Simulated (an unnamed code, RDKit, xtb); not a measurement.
**C5H8BBr: ranking a sample of isomers**

Which of a sample of isomers of C5H8BBr is the most stable in the gas at 298.15 K, and what are its properties? The sample is small against all isomers, and the most stable one of this formula need not be in it.

The funnel: GFN2-xTB relaxations, single points with a density functional, relaxations at B3LYP-D3(BJ)/def2-SVP, harmonic vibrations (at GFN2-xTB), and a last energy at a higher level. All values are calculated.

1 further run of the same task is left out (set aside as unsound or not needed).

### Step 1. Drawing up candidates

Isomers were taken from a list of plausible structures; this is a sample, not all of them. 

| label | SMILES | spin |
| --- | --- | --- |
| c030 | Br[C@@H]1C=CBCC1 | singlet |
| c159 | Br[C@@H]1CBC=CC1 | singlet |
| c173 | B[C@@H]1C[C@@H](Br)C1=C | singlet |
| c183 | B/C(C=C)=C(\C)Br | singlet |
| c230 | C=C(C)/C=C/BBr | singlet |
| c326 | BC(/C=C\Br)=C/C | singlet |
| c342 | CCC#CB(C)Br | singlet |
| c465 | C=C/C=C(/C)BBr | singlet |
| c499 | C#CBC[C@H](C)Br | singlet |
| c500 | C#CCCB(C)Br | singlet |
| c818 | C=C(C)/C=C\BBr | singlet |
| c949 | B[C@@H]1C[C@H](Br)C1=C | singlet |
| c978 | BrBC1=CCCC1 | singlet |

Candidates are built by distance geometry, with a force field where one applies, in up to four conformers (letters a to d).

### Step 2. First filter: tight binding

All 23 starts are relaxed the same way. One of them, c949a (taken from a list of plausible isomers, embedded by distance geometry and UFF), in full:

File start.xyz:

```xyz
15
c949a
C      0.208537     1.027931     0.326759
C     -0.118479     1.086244     1.772319
C     -0.473987    -0.372562     1.685453
C     -0.072257    -0.451288     0.204302
C     -0.018463    -1.418038    -0.757852
B      1.778121     1.329489     0.040448
Br     0.685222    -1.484088     2.808706
H      2.509493     0.496353    -0.471941
H      2.212534     2.453685     0.217111
H     -0.412676     1.628415    -0.329537
H     -1.015978     1.748740     1.953829
H      0.713756     1.324620     2.450917
H     -1.536573    -0.510971     1.814103
H     -0.350690    -2.399330    -0.520678
H      0.291203    -1.167145    -1.751358
```

Run with:

```console
$ xtb start.xyz --gfn 2 --opt
```

Standard output, shortened:

```text
* xtb version 6.7.1
[...]
          :  # basis functions                  42          :
[...]
          :  # electrons                        38          :
[...]
          :  Hamiltonian                  GFN2-xTB          :
[...]
          :  net charge                          0          :
          :  unpaired electrons                  0          :
[...]
   *** convergence criteria satisfied after 14 iterations ***
[...]
   *** GEOMETRY OPTIMIZATION CONVERGED AFTER 22 ITERATIONS ***
[...]
   *** convergence criteria satisfied after 3 iterations ***
[...]
         ::                     SUMMARY                     ::
         :::::::::::::::::::::::::::::::::::::::::::::::::::::
         :: total energy             -20.046133006270 Eh    ::
         :: gradient norm              0.000352917996 Eh/a0 ::
         :: HOMO-LUMO gap              3.408782393948 eV    ::
         ::.................................................::
         :: SCC energy               -20.301132553423 Eh    ::
         :: -> isotropic ES            0.025307066365 Eh    ::
         :: -> anisotropic ES          0.003502724952 Eh    ::
         :: -> anisotropic XC          0.005692917972 Eh    ::
         :: -> dispersion             -0.011404049524 Eh    ::
         :: repulsion energy           0.254999547154 Eh    ::
         :: add. restraining           0.000000000000 Eh    ::
         :: total charge               0.000000000000 e     ::
         :::::::::::::::::::::::::::::::::::::::::::::::::::::
[...]
        19        2.0000           -0.3982463             -10.8368 (HOMO)
        20                         -0.2729758              -7.4281 (LUMO)
[...]
     #   Z          covCN         q      C6AA      α(0)
     1   6          3.956    -0.100    22.323     6.713
     2   6          4.047    -0.058    21.533     6.592
     3   6          3.973     0.061    19.488     6.272
     4   6          3.196     0.012    27.215     8.504
     5   6          2.834    -0.101    30.524     9.054
     6   5          2.781     0.251    17.584     7.011
     7  35          0.982    -0.204   190.692    22.265
     8   1          0.940    -0.079     4.871     3.450
     9   1          0.940    -0.078     4.830     3.436
    10   1          0.924     0.061     2.184     2.311
    11   1          0.925     0.034     2.526     2.485
    12   1          0.925     0.052     2.292     2.367
    13   1          0.926     0.048     2.345     2.395
    14   1          0.926     0.051     2.307     2.375
[...]
     #   Z sym  total        # sym  WBO       # sym  WBO       # sym  WBO
 ---------------------------------------------------------------------------
     1   6      3.968 --     6      1.027     2      0.985     4      0.973
                            10      0.917
     2   6      3.990 --     3      0.999     1      0.985    11      0.979
                            12      0.979
     3   6      3.944 --     4      1.007     2      0.999    13      0.963
                             7      0.923
     4   6      3.981 --     5      1.928     3      1.007     1      0.973
     5   6      3.991 --     4      1.928    15      0.970    14      0.968
     6   5      3.120 --     1      1.027     9      0.981     8      0.981
     7  35      1.022 --     3      0.923
     8   1      0.994 --     6      0.981
     9   1      0.994 --     6      0.981
    10   1      0.996 --     1      0.917
[...]
molecular dipole:
                 x           y           z       tot (Debye)
 q only:       -0.307       0.740      -0.712
   full:       -0.780       1.057      -1.068       4.304
molecular quadrupole (traceless):
[...]
          | TOTAL ENERGY              -20.046133006270 Eh   |
          | GRADIENT NORM               0.000352917996 Eh/α |
          | HOMO-LUMO GAP               3.408782393948 eV   |
           -------------------------------------------------
[...]
```

### Step 3. What the search left

23 of the 23 relaxations converged; 1 ended on a minimum already found. 22 distinct structures remain:

| label | start | SMILES after | spin | energy (kcal/mol) | note |
| --- | --- | --- | --- | --- | --- |
| c978b | drawn | BrBC1=CCCC1 | singlet | 0.0 |  |
| c978a | drawn | BrBC1=CCCC1 | singlet | 0.1 |  |
| c230b | drawn | C=C(C)/C=C/BBr | singlet | 24.0 |  |
| c230a | drawn | C=C(C)/C=C/BBr | singlet | 24.3 |  |
| c465a | drawn | C=C/C=C(/C)BBr | singlet | 26.3 |  |
| c818a | drawn | C=C(C)/C=C\BBr | singlet | 28.5 |  |
| c342a | drawn | CCC#CB(C)Br | singlet | 29.3 |  |
| c159a | drawn | Br[C@@H]1CBC=CC1 | singlet | 31.0 |  |
| c030b | drawn | Br[C@@H]1C=CBCC1 | singlet | 32.2 |  |
| c030a | drawn | Br[C@@H]1C=CBCC1 | singlet | 33.2 |  |
| c500c | drawn | C#CCCB(C)Br | singlet | 42.2 |  |
| c500d | drawn | C#CCCB(C)Br | singlet | 42.5 |  |
| c500b | drawn | C#CCCB(C)Br | singlet | 42.5 |  |
| c500a | drawn | C#CCCB(C)Br | singlet | 42.5 |  |
| c949a | drawn | B[C@@H]1C[C@H](Br)C1=C | singlet | 49.1 |  |
| c173b | drawn | B[C@@H]1C[C@@H](Br)C1=C | singlet | 49.2 |  |
| c173a | drawn | B[C@@H]1C[C@@H](Br)C1=C | singlet | 49.3 |  |
| c326a | drawn | [CH3][CH][C]1[BH2][Br][CH][CH]1 ‡ | singlet | 50.4 | bonds changed |
| c183a | drawn | B/C(C=C)=C(\C)Br | singlet | 54.5 |  |
| c499b | drawn | C#CBC[C@H](C)Br | singlet | 62.5 |  |
| c499a | drawn | C#CBC[C@H](C)Br | singlet | 63.0 |  |
| c499c | drawn | C#CBC[C@H](C)Br | singlet | 63.1 |  |

‡ marks the bonded skeleton alone, with all bonds drawn single: no Lewis structure was assigned that passes a check against the bond lengths.

### Step 4. Second filter: single points

A choice of the minima (the low ones first, few conformers of a pattern, up to a cap) and the lowest that fell apart get a single point at r2SCAN-D4/def2-SVP on the tight-binding geometry, and one at HF/STO-3G for comparison. The lowest singlets are also tried as triplets at the same geometry (label ending in t). The first, c978b:

File input.yaml:

```yaml
crystal:
  periodic: [false, false, false]
  atoms:
    - {symbol: C, position_ang: [0.169690, -0.171857, 0.073791]}
    - {symbol: C, position_ang: [0.512333, -1.468051, 0.154467]}
    - {symbol: C, position_ang: [1.453440, -1.911712, -0.909042]}
    - {symbol: C, position_ang: [1.702467, -0.649349, -1.754873]}
    - {symbol: C, position_ang: [0.862531, 0.470256, -1.108135]}
    - {symbol: B, position_ang: [-0.775037, 0.584893, 1.011481]}
    - {symbol: Br, position_ang: [-1.584576, -0.301607, 2.448771]}
    - {symbol: H, position_ang: [-1.021977, 1.722616, 0.867879]}
    - {symbol: H, position_ang: [0.160653, -2.158998, 0.904648]}
    - {symbol: H, position_ang: [1.012537, -2.723326, -1.493230]}
    - {symbol: H, position_ang: [2.372447, -2.303301, -0.465894]}
    - {symbol: H, position_ang: [1.401054, -0.809862, -2.788889]}
    - {symbol: H, position_ang: [2.759312, -0.386702, -1.756906]}
    - {symbol: H, position_ang: [1.483951, 1.303426, -0.774274]}
    - {symbol: H, position_ang: [0.124695, 0.877447, -1.802169]}
basis:
  gaussian: {orbitals: def2-SVP}
hamiltonian: {xc: r2scan, dispersion: d4}
scf: {lower_state_search: off}
```

Run with:

```console
$ dft run input.yaml --threads 4 --pin off --max-ram 7830MiB --events-out events.jsonl --progress --plain --runs-dir runs
```

Standard output, shortened:

```text
Warning: RAYON_NUM_THREADS=4 ignored (pool sized by the plan → 4); use --threads N
Functional definition: r2SCAN
  name "r2SCAN"
[...]
1753 factors; their error is unknown
[...]
mean field -76021.79237079 eV, -2793.7493402049 hartree, gradient 4.3e-6 eV, S^2 0.000000; 0 other end points of the search recorded, 0 dependent functions left out
reference -76021.79238193 eV, -2793.7493406142 hartree; 39, 39 occupied and 117, 117 virtual orbitals, 1753 factors
Total energy: -76021.89329343 eV, -2793.7530490436 hartree
Checks for a lower state left out: stability, starts, cluster_reference, orbital_swaps, neighbouring_geometries, increment
```

Run time: 2 s. Hardware: 4 threads of Arm Neoverse V2, shared host; peak memory 0.23 GiB.

Relative energies in kcal/mol, each column from its lowest structure that stays in one piece:

| label | SMILES | spin | GFN2-xTB | HF/STO-3G | r2SCAN-D4/def2-SVP |
| --- | --- | --- | --- | --- | --- |
| c978a | BrBC1=CCCC1 | singlet | 0.1 | 0.0 | 0.0 |
| c978b | BrBC1=CCCC1 | singlet | 0.0 | 0.5 | 1.5 |
| c230a | C=C(C)/C=C/BBr | singlet | 24.3 | 43.6 | 12.1 |
| c230b | C=C(C)/C=C/BBr | singlet | 24.0 | 44.0 | 13.0 |
| c342a | CCC#CB(C)Br | singlet | 29.3 | 24.5 | 13.0 |
| c465a | C=C/C=C(/C)BBr | singlet | 26.3 | 47.2 | 15.7 |
| c818a | C=C(C)/C=C\BBr | singlet | 28.5 | 50.9 | 17.9 |
| c978at | BrBC1=CCCC1 | triplet | – | – | 70.9 |
| c230at | C=C(C)/C=C/BBr | triplet | – | – | 71.6 |

### Step 5. Relaxing the best candidates

5 candidates are relaxed at B3LYP-D3(BJ)/def2-SVP (chosen among the lowest in one piece, one conformer a pattern). The first, c978a:

File input.yaml:

```yaml
crystal:
  periodic: [false, false, false]
  atoms:
    - {symbol: C, position_ang: [1.046545, 0.174328, 0.365148]}
    - {symbol: C, position_ang: [1.840031, 0.579996, -0.639132]}
    - {symbol: C, position_ang: [2.006531, -0.427056, -1.722227]}
    - {symbol: C, position_ang: [1.165083, -1.631272, -1.259299]}
    - {symbol: C, position_ang: [0.543054, -1.225210, 0.091348]}
    - {symbol: B, position_ang: [0.698326, 0.999015, 1.605922]}
    - {symbol: Br, position_ang: [-0.428428, 0.289281, 2.921642]}
    - {symbol: H, position_ang: [1.116852, 2.082757, 1.766855]}
    - {symbol: H, position_ang: [2.326946, 1.540598, -0.687966]}
    - {symbol: H, position_ang: [1.661222, -0.021284, -2.676637]}
    - {symbol: H, position_ang: [3.061815, -0.681429, -1.849589]}
    - {symbol: H, position_ang: [0.389778, -1.864834, -1.987445]}
    - {symbol: H, position_ang: [1.788155, -2.517254, -1.146022]}
    - {symbol: H, position_ang: [-0.548667, -1.236270, 0.055118]}
    - {symbol: H, position_ang: [0.842381, -1.901448, 0.895389]}
basis:
  gaussian: {orbitals: def2-SVP}
total_charge: 0
hamiltonian: {xc: {name: B3LYP}, dispersion: d3bj}
scf: {lower_state_search: off}
relax: {f_tol: 0.006}
```

Run with:

```console
$ dft run input.yaml --threads 4 --pin off --max-ram 7830MiB --events-out events.jsonl --progress --plain --runs-dir runs
```

Standard output, shortened:

```text
Warning: RAYON_NUM_THREADS=4 ignored (pool sized by the plan → 4); use --threads N
[...]
Functional definition: B3LYP
  name "B3LYP"
[...]
1772 factors; integrals over basis functions are off by at most 3.4e-4 eV
[...]
mean field -76026.74204069 eV, -2793.9312372188 hartree, gradient 8.2e-6 eV, S^2 0.000000; 0 other end points of the search recorded, 0 dependent functions left out
[...]
reference -76026.74231962 eV, -2793.9312474693 hartree; 39, 39 occupied and 117, 117 virtual orbitals, 1772 factors
relax step   1: F+E_penalty+E_count = -76027.44069601 eV  Δ(F+E_penalty+E_count) = +0.000e0 eV  max|allowed force component| = 9.540e-1 eV/Å  Δτ_max = 0.0000 Å  (16 SCF iters, accepted)
[...]
relax step   5: F+E_penalty+E_count = -76027.53305718 eV  Δ(F+E_penalty+E_count) = +3.670e-4 eV  max|allowed force component| = 1.004e-1 eV/Å  Δτ_max = 0.0184 Å  (21 SCF iters, rejected (line search))
[...]
Atom 6 at    -0.430995     0.366656     3.002472 Å, force     0.002466     0.002031    -0.001402 eV/Å
Atom 7 at     1.354862     2.010163     1.846735 Å, force    -0.000385    -0.000888     0.001043 eV/Å
Atom 8 at     2.391136     1.514119    -0.591355 Å, force     0.000862    -0.002467    -0.002171 eV/Å
Atom 9 at     1.320102     0.018403    -2.608670 Å, force     0.000194     0.001428    -0.002395 eV/Å
Atom 10 at     2.936275    -0.532252    -2.164704 Å, force     0.000402     0.001023    -0.001013 eV/Å
Atom 11 at     0.719820    -2.256513    -1.937928 Å, force     0.000093    -0.000501     0.000361 eV/Å
Atom 12 at     2.095027    -2.339951    -0.823606 Å, force     0.001112     0.001677     0.001677 eV/Å
Atom 13 at    -0.627165    -1.059410    -0.288681 Å, force    -0.001462     0.000490     0.001589 eV/Å
Atom 14 at     0.414305    -1.925802     0.836995 Å, force    -0.001431     0.000490     0.001589 eV/Å
Dipole moment:     0.206044    -0.094495    -0.480354 e Å
Checks for a lower state left out: stability, starts, cluster_reference, orbital_swaps, neighbouring_geometries, increment
```

It took 44 s on 4 threads of Arm Neoverse V2, shared host; peak memory 0.45 GiB.

Energy change by step (eV): 0.0000, -0.0805, -0.0927, -0.0927, -0.0924, -0.0935, -0.0936, -0.0940, -0.0886, -0.0953, -0.0993, -0.0950, -0.1053, -0.1104, -0.1110, -0.1099, -0.1176, -0.1177, -0.1180.

After the run. Bond lengths: C1–C2 1.357 Å, C2–C3 1.503 Å, C3–C4 1.546 Å, C1–C5 1.522 Å, C4–C5 1.547 Å, C1–B6 1.527 Å, B6–Br7 1.929 Å, B6–H8 1.202 Å, C2–H9 1.094 Å, C3–H10 1.108 Å, C3–H11 1.103 Å, C4–H12 1.100 Å, C4–H13 1.102 Å, C5–H14 1.105 Å, C5–H15 1.101 Å. Some angles: C1–C2–C3 112.9°, C2–C1–C5 109.6°, C2–C1–B6 121.7°, C5–C1–B6 128.7°, C2–C3–C4 103.0°, C3–C4–C5 104.9°, C1–C5–C4 104.0°, C1–B6–Br7 120.8°, C1–C2–H9 123.9°, C3–C2–H9 123.1°.

### Step 6. Ranking at B3LYP-D3(BJ)/def2-SVP

| label | spin | r2SCAN-D4/def2-SVP (kcal/mol) | B3LYP-D3(BJ)/def2-SVP, relaxed (kcal/mol) | time |
| --- | --- | --- | --- | --- |
| c978a | singlet | 0.0 | 0.0 | 44 s |
| c230a | singlet | 12.1 | 10.6 | 20 s |
| c342a | singlet | 13.0 | 12.7 | 17 s |
| c465a | singlet | 15.7 | 13.7 | 14 s |
| c818a | singlet | 17.9 | 15.1 | 32 s |

c978a: Bond lengths: C1–C2 1.357 Å, C2–C3 1.503 Å, C3–C4 1.546 Å, C1–C5 1.522 Å, C4–C5 1.547 Å, C1–B6 1.527 Å, B6–Br7 1.929 Å, B6–H8 1.202 Å, C2–H9 1.094 Å, C3–H10 1.108 Å, C3–H11 1.103 Å, C4–H12 1.100 Å, C4–H13 1.102 Å, C5–H14 1.105 Å, C5–H15 1.101 Å. Some angles: C1–C2–C3 112.9°, C2–C1–C5 109.6°, C2–C1–B6 121.7°, C5–C1–B6 128.7°, C2–C3–C4 103.0°, C3–C4–C5 104.9°, C1–C5–C4 104.0°, C1–B6–Br7 120.8°, C1–C2–H9 123.9°, C3–C2–H9 123.1°.

c230a: Bond lengths: C1–C2 1.350 Å, C2–C3 1.506 Å, C2–C4 1.462 Å, C4–C5 1.360 Å, C5–B6 1.526 Å, B6–Br7 1.928 Å, C1–H8 1.093 Å, C1–H9 1.094 Å, C3–H10 1.102 Å, C3–H11 1.099 Å, C3–H12 1.102 Å, C4–H13 1.097 Å, C5–H14 1.095 Å, B6–H15 1.203 Å. Some angles: C1–C2–C3 122.1°, C1–C2–C4 118.9°, C3–C2–C4 119.0°, C2–C4–C5 126.6°, C4–C5–B6 120.6°, C5–B6–Br7 120.8°, C2–C1–H8 121.7°, C2–C1–H9 121.1°, C2–C3–H10 111.0°, C2–C3–H11 111.3°.

c342a: Bond lengths: C1–C2 1.536 Å, C2–C3 1.458 Å, C3–C4 1.222 Å, C4–B6 1.509 Å, C5–B6 1.565 Å, B6–Br7 1.943 Å, C1–H8 1.100 Å, C1–H9 1.100 Å, C1–H10 1.101 Å, C2–H11 1.105 Å, C2–H12 1.105 Å, C5–H13 1.105 Å, C5–H14 1.105 Å, C5–H15 1.098 Å. Some angles: C1–C2–C3 114.1°, C2–C3–C4 179.3°, C3–C4–B6 179.7°, C4–B6–C5 123.2°, C4–B6–Br7 117.1°, C5–B6–Br7 119.7°, C1–C2–H11 110.2°, C1–C2–H12 110.2°, C3–C2–H11 108.3°, C3–C2–H12 108.3°.

c465a: Bond lengths: C1–C2 1.346 Å, C2–C3 1.451 Å, C3–C4 1.369 Å, C4–C5 1.511 Å, C4–B6 1.538 Å, B6–Br7 1.929 Å, C1–H8 1.095 Å, C1–H9 1.093 Å, C2–H10 1.092 Å, C3–H11 1.100 Å, C5–H12 1.103 Å, C5–H13 1.103 Å, C5–H14 1.101 Å, B6–H15 1.199 Å. Some angles: C1–C2–C3 122.5°, C2–C3–C4 128.4°, C3–C4–C5 119.1°, C3–C4–B6 120.3°, C5–C4–B6 120.6°, C4–B6–Br7 120.7°, C1–C2–H10 119.4°, C3–C2–H10 118.1°, C2–C1–H8 121.3°, C2–C1–H9 121.6°.

### Step 7. Harmonic analysis of the finalists

The lowest few in one piece go on as finalists (c465a, c818a drop out). In this search the thermal terms come from GFN2-xTB at its own nearest minimum. The first, c978a:

File start.xyz:

```xyz
15
c978a
C      1.042200     0.128957     0.387141
C      1.857988     0.559084    -0.608377
C      1.915972    -0.393131    -1.769986
C      1.290007    -1.683763    -1.192060
C      0.428940    -1.209056     0.001657
B      0.801151     0.962413     1.643473
Br    -0.430995     0.366656     3.002472
H      1.354862     2.010163     1.846735
H      2.391136     1.514119    -0.591355
H      1.320102     0.018403    -2.608670
H      2.936275    -0.532252    -2.164704
H      0.719820    -2.256513    -1.937928
H      2.095027    -2.339951    -0.823606
H     -0.627165    -1.059410    -0.288681
H      0.414305    -1.925802     0.836995
```

Run with:

```console
$ xtb start.xyz --gfn 2 --ohess tight
```

Standard output, shortened:

```text
* xtb version 6.7.1
[...]
          :  # basis functions                  42          :
[...]
          :  # electrons                        38          :
[...]
          :  Hamiltonian                  GFN2-xTB          :
[...]
          :  net charge                          0          :
          :  unpaired electrons                  0          :
[...]
   *** convergence criteria satisfied after 15 iterations ***
[...]
   *** GEOMETRY OPTIMIZATION CONVERGED AFTER 12 ITERATIONS ***
[...]
   *** convergence criteria satisfied after 3 iterations ***
[...]
         ::                     SUMMARY                     ::
         :::::::::::::::::::::::::::::::::::::::::::::::::::::
         :: total energy             -20.124642398904 Eh    ::
         :: gradient norm              0.000110909192 Eh/a0 ::
         :: HOMO-LUMO gap              3.015922330501 eV    ::
         ::.................................................::
         :: SCC energy               -20.383671349535 Eh    ::
         :: -> isotropic ES            0.028679764324 Eh    ::
         :: -> anisotropic ES          0.000893399449 Eh    ::
         :: -> anisotropic XC         -0.004112713979 Eh    ::
         :: -> dispersion             -0.010910632561 Eh    ::
         :: repulsion energy           0.259028950631 Eh    ::
         :: add. restraining           0.000000000000 Eh    ::
         :: total charge               0.000000000000 e     ::
         :::::::::::::::::::::::::::::::::::::::::::::::::::::
[...]
        19        2.0000           -0.4008419             -10.9075 (HOMO)
        20                         -0.2900088              -7.8915 (LUMO)
[...]
molecular dipole:
                 x           y           z       tot (Debye)
 q only:        0.417      -0.130      -0.869
   full:        1.039       0.207      -1.601       4.879
molecular quadrupole (traceless):
[...]
          | TOTAL ENERGY              -20.124642398922 Eh   |
          | TOTAL ENTHALPY            -19.997950912269 Eh   |
          | TOTAL FREE ENERGY         -20.039758541460 Eh   |
          | GRADIENT NORM               0.000110670184 Eh/α |
[...]
```

### Step 8. Zero-point energy and free-energy terms

As xtb prints them, at 298.15 K, with its own treatment of low modes:

| label | SMILES | spin | lowest mode (cm⁻¹) | zero-point (kcal/mol) | G − E (kcal/mol) |
| --- | --- | --- | --- | --- | --- |
| c978a | BrBC1=CCCC1 | singlet | 59 | 74.2 | 53.3 |
| c230a | C=C(C)/C=C/BBr | singlet | 50 | 72.0 | 50.2 |
| c342a | CCC#CB(C)Br | singlet | 60i | 72.4 | 50.1 |

c342a keeps an imaginary mode, so the thermal terms were not taken at a true minimum.

(Part 1 of 2 ends here.)
